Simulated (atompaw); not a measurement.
# A PAW (atompaw) potential for P, from input to tests

Task: generate the file, and judge it by its logarithmic derivatives, its ghosts and its cutoff.

The numbers are computed with atompaw 4.2.0.5 (PBE, scalar-relativistic, spin-unpolarised reference atom).

## Step 1: Starting point

Typed settings, in words:

```json
{
  "element": "phosphorus (P, Z = 15)",
  "type": "PAW",
  "frozen core": "[Ne]",
  "valence charge": "5",
  "reference configuration": "3s2 3p3",
  "partial waves": "3s (bound): rc 1.60 bohr; 3s channel at 1.7 Ry: rc 1.60 bohr; 3p (bound): rc 2.00 bohr; 3p channel at -0.06 Ry: rc 2.00 bohr; 3d channel at 0.3 Ry: rc 2.00 bohr; 3d channel at 2.2 Ry: rc 1.90 bohr",
  "local potential": "bessel scheme, radius 1.80 bohr",
  "core correction": "smooth core density matched at 1.10 bohr",
  "augmentation charge": "sinc compensation charge, radius 1.80 bohr; PAW radius 2.00 bohr; waves and projectors: custom rrkj vanderbiltortho"
}
```

An earlier all-electron run gives the scale for the radii.

All-electron outer shells of the reference configuration (PBE, scalar-relativistic, ld1.x):

```
shell  level (eV)  outermost node (bohr)  outermost maximum (bohr)
   2s     -173.99                   0.14                      0.42
   2p     -124.49                      –                      0.36
   3s      -13.97                   0.65                      1.58
   3p       -5.51                   0.64                      1.83
```

## Step 2: The generation run

Input file P.input:

```
P 15
GGA-PBE scalarrelativistic loggrid 1500 logderivrange -3 5 201
3 3 0 0 0 0
3 1 3
0 0 0
c
c
v
c
v
2
2.00 1.80 1.80 1.10
y
1.7
n
y
-0.06
n
y
0.3
y
2.2
n
custom rrkj vanderbiltortho sinc
bessel
1.60
1.60
2.00
2.00
2.00
1.90
PWSCFOUT
UPFDX 0.0125d0 UPFXMIN -7.d0 UPFZMESH 15.d0
END
```

The run is started by

```
$ atompaw < P.input > P.log
```

What the program wrote to the file P (summary file):

```text
 Completed calculations for P (AE)

 Exchange-correlation type: GGA, Perdew-Burke-Ernzerhof

 Radial integration grid is logarithmic 
 r0 =   5.3031253E-04 h =   7.9546880E-03   n =      1500 rmax =   8.0000000E+01

 Scalar relativistic calculation

 AEatom converged in  32 iterations
   nz     =  15.00
   delta  =       8.970348567620E-17

 All Electron Orbital energies:         
  n  l      occupancy      energy
  1  0      2.0000000E+00 -1.5318380E+02
  2  0      2.0000000E+00 -1.2788127E+01
  3  0      2.0000000E+00 -1.0267284E+00
  2  1      6.0000000E+00 -9.1500967E+00
  3  1      3.0000000E+00 -4.0474358E-01

 Total energy
   Total                    :     -683.80432759913162

 ---
 Completed calculations for P (SC)

 Exchange-correlation type: GGA, Perdew-Burke-Ernzerhof

 Radial integration grid is logarithmic 
 r0 =   5.3031253E-04 h =   7.9546880E-03   n =      1500 rmax =   8.0000000E+01

 Scalar relativistic calculation

 SCatom converged in   1 iterations
   nz     =  15.00
   delta  =       4.189078590474E-17

 Valence Electron Orbital energies:         
  n  l      occupancy      energy
   3  0      2.0000000E+00 -1.0267284E+00
   3  1      3.0000000E+00 -4.0474358E-01

 Total energy
   Total                    :     -683.80432760087933
   Valence                  :      -55.14064072563057

 PAW parameters: 
       lmax =            2
         rc =    2.0112352424009425     
        irc =         1037
   rc_shape =    1.8135920031393558     
    rc_vloc =    1.8135920031393558     
    rc_core =    1.1073085230106281     
   Vloc: truncated form - Vps(r)=A.sin(qr)/r for r<rc
   Projector type: RRKJ pseudization + Vanderbilt ortho.
   Sinc^2 compensation charge shape zeroed at   1.8136E+00

 Number of basis functions     6
 No.   n  nodes  l      Energy         Cp coeff         Occ
  1    3    2    0   -0.1026728E+01  0.7059332E+02  0.2000000E+01
  2  999    3    0    0.1700000E+01  0.1164748E+01  0.0000000E+00
  3    3    1    1   -0.4047436E+00  0.6358210E+03  0.3000000E+01
  4  999    2    1   -0.6000000E-01  0.1771077E+03  0.0000000E+00
  5  999    0    2    0.3000000E+00 -0.1074029E+05  0.0000000E+00
  6  999    1    2    0.2200000E+01 -0.8385649E+03  0.0000000E+00

 Eigenvalues of overlap operator (in the basis of projectors):
    1        4.34722363E-02
    2        2.51322329E-01
    3        5.67508520E-01
    4        1.21480468E+02
    5        1.86816387E+03
    6        3.58904486E+09

 Orbital leakage outside PAW augmentation regions
   orb  is_core?  %out_of_sphere
   1 0    T           0.00
   2 0    T           0.00
   3 0    F          38.09
   2 1    T           0.01
   3 1    F          57.92

 Summary of PAW energies
   Total valence energy     :    -55.14065602167594
   Smooth energy            :      8.15334016748028
   One center               :    -63.29399618915621
   Smooth kinetic           :      4.87254989734532
   Vloc energy              :      1.94813810964776
   Smooth exch-corr         :     -5.72408972556000
   One-center xc            :    -40.26057714755233
```

Wall time 1.3 s (1 thread of Intel Xeon 6975P-C, shared host).

Partial waves on a coarse radial grid (AE all-electron, PS pseudo):

| r (bohr) | 3p AE | 3p PS | 3s AE | 3s PS |
| --- | --- | --- | --- | --- |
| 0.077 | -0.0913 | 0.0044 | 0.1732 | 0.0498 |
| 0.154 | -0.2129 | 0.0175 | -0.0510 | 0.0997 |
| 0.231 | -0.2829 | 0.0389 | -0.2585 | 0.1497 |
| 0.308 | -0.2949 | 0.0678 | -0.3618 | 0.1999 |
| 0.385 | -0.2617 | 0.1034 | -0.3668 | 0.2503 |
| 0.462 | -0.1984 | 0.1446 | -0.3019 | 0.3008 |
| 0.538 | -0.1188 | 0.1894 | -0.1963 | 0.3505 |
| 0.615 | -0.0300 | 0.2377 | -0.0683 | 0.4005 |
| 0.692 | 0.0606 | 0.2877 | 0.0656 | 0.4497 |
| 0.769 | 0.1487 | 0.3380 | 0.1956 | 0.4978 |
| 0.846 | 0.2316 | 0.3873 | 0.3157 | 0.5443 |
| 0.923 | 0.3076 | 0.4345 | 0.4224 | 0.5885 |
| 1.000 | 0.3761 | 0.4787 | 0.5145 | 0.6300 |
| 1.077 | 0.4368 | 0.5190 | 0.5917 | 0.6680 |
| 1.154 | 0.4900 | 0.5550 | 0.6549 | 0.7019 |
| 1.231 | 0.5358 | 0.5863 | 0.7049 | 0.7312 |
| 1.308 | 0.5744 | 0.6128 | 0.7425 | 0.7554 |
| 1.385 | 0.6061 | 0.6344 | 0.7687 | 0.7739 |
| 1.462 | 0.6315 | 0.6515 | 0.7849 | 0.7863 |
| 1.538 | 0.6507 | 0.6642 | 0.7923 | 0.7924 |
| 1.615 | 0.6648 | 0.6733 | 0.7922 | 0.7922 |
| 1.692 | 0.6741 | 0.6788 | 0.7857 | 0.7857 |
| 1.769 | 0.6792 | 0.6814 | 0.7738 | 0.7738 |
| 1.846 | 0.6804 | 0.6812 | 0.7576 | 0.7576 |
| 1.923 | 0.6784 | 0.6785 | 0.7378 | 0.7378 |
| 2.000 | 0.6735 | 0.6735 | 0.7153 | 0.7153 |

## Step 3: Does it scatter like the atom?

Taken from the files of the generation run. The phase is arctan(r·u′/u) with u = r·R, unwrapped, with energies in Ry. A pole is an energy at which the radial function vanishes at the test radius. The pseudo phase is shifted by a multiple of π to meet the all-electron one at the reference energy. Levels narrower than the energy grid can be missing from the poles. The last column is the largest difference on the grid between −1 and +1 Ry.

| channel | radius (bohr) | reference (Ry) | poles AE | poles PS | window around the reference with phases within 0.05 rad (Ry) | largest difference near zero (rad) |
| --- | --- | --- | --- | --- | --- | --- |
| s | 2.01 | -1.03 | 1.11 | 1.11 | the whole range | 0.000 |
| p | 2.01 | -0.40 | 2.18 | 2.18 | the whole range | 0.000 |
| d | 2.01 | 0.30 | 3.18 | 3.19 | the whole range | 0.001 |

Phases (rad) along the scan:

| E (Ry) | d AE | d PS | s AE | s PS |
| --- | --- | --- | --- | --- |
| -3.00 | 1.290 | 1.292 | 1.110 | 1.109 |
| -2.52 | 1.267 | 1.268 | 0.990 | 0.990 |
| -2.04 | 1.236 | 1.238 | 0.755 | 0.755 |
| -1.56 | 1.196 | 1.197 | 0.210 | 0.210 |
| -1.08 | 1.138 | 1.139 | -0.644 | -0.644 |
| -0.60 | 1.048 | 1.048 | -1.134 | -1.134 |
| -0.12 | 0.890 | 0.890 | -1.350 | -1.350 |
| 0.36 | 0.562 | 0.562 | -1.465 | -1.465 |
| 0.84 | -0.140 | -0.139 | -1.539 | -1.539 |
| 1.32 | -0.874 | -0.874 | -1.592 | -1.592 |
| 1.80 | -1.231 | -1.231 | -1.636 | -1.636 |
| 2.28 | -1.404 | -1.404 | -1.675 | -1.675 |
| 2.76 | -1.506 | -1.506 | -1.713 | -1.713 |
| 3.24 | -1.579 | -1.577 | -1.753 | -1.754 |
| 3.72 | -1.637 | -1.634 | -1.800 | -1.801 |
| 4.20 | -1.692 | -1.685 | -1.859 | -1.860 |
| 4.68 | -1.751 | -1.735 | -1.939 | -1.942 |

## Step 4: Cutoff and ghost test in a Bessel basis

This step uses the generator's waves and projectors in a separate script. Basis: spherical Bessel functions vanishing at 20 bohr, q² up to the cutoff; potential fixed at the reference.

All-electron valence levels (Ry): 3s -1.0267, 3p -0.4047. The lowest levels of each channel (Ry) by cutoff; the last column sums, over occupied levels, occupation times the distance from the level at 400 Ry. A positive value at high cutoff is not a bound level.

| cutoff (Ry) | s #1 | p #1 | d #1 | f #1 | Σ f·Δε (mRy) |
| --- | --- | --- | --- | --- | --- |
| 8 | -1.0173 | -0.3879 | 0.0642 | 0.1141 | 69.3 |
| 10 | -1.0220 | -0.3974 | 0.0642 | 0.1141 | 31.7 |
| 12 | -1.0249 | -0.4018 | 0.0641 | 0.1141 | 12.6 |
| 15 | -1.0261 | -0.4042 | 0.0639 | 0.1141 | 3.0 |
| 18 | -1.0264 | -0.4046 | 0.0636 | 0.1141 | 1.1 |
| 21 | -1.0264 | -0.4047 | 0.0635 | 0.1141 | 0.7 |
| 25 | -1.0265 | -0.4047 | 0.0635 | 0.1141 | 0.6 |
| 30 | -1.0266 | -0.4047 | 0.0635 | 0.1141 | 0.3 |
| 400 | -1.0267 | -0.4048 | 0.0635 | 0.1141 | 0.0 |

The sum stays within 10 mRy from 15 Ry and within 1 mRy from 21 Ry. The sum leaves out empty levels, which can need more. Ghost test: no level below the all-electron spectrum of its channel (s, p, d, f tested).

## Step 5: Results

| quantity | value |
| --- | --- |
| cutoffs for 10 and 1 mRy, occupied levels | 15 Ry and 21 Ry |
| bound ghosts | none found |
| largest phase difference near zero energy, channels read | 0.001 rad |
| lowest eigenvalue of the overlap (Bessel basis) | 0.434 (s) |
| share of valence orbitals outside the PAW sphere | 3s 38 %, 3p 58 % |
| UPF file | written |

**Reading.** It counts as soft on the atom at that tolerance, with 15 Ry needed at the looser tolerance. The Bessel-basis test finds no level below the valence levels. Near zero energy the phases of the channels with partial waves agree within 0.001 rad. All of this concerns the isolated atom, not yet a solid.
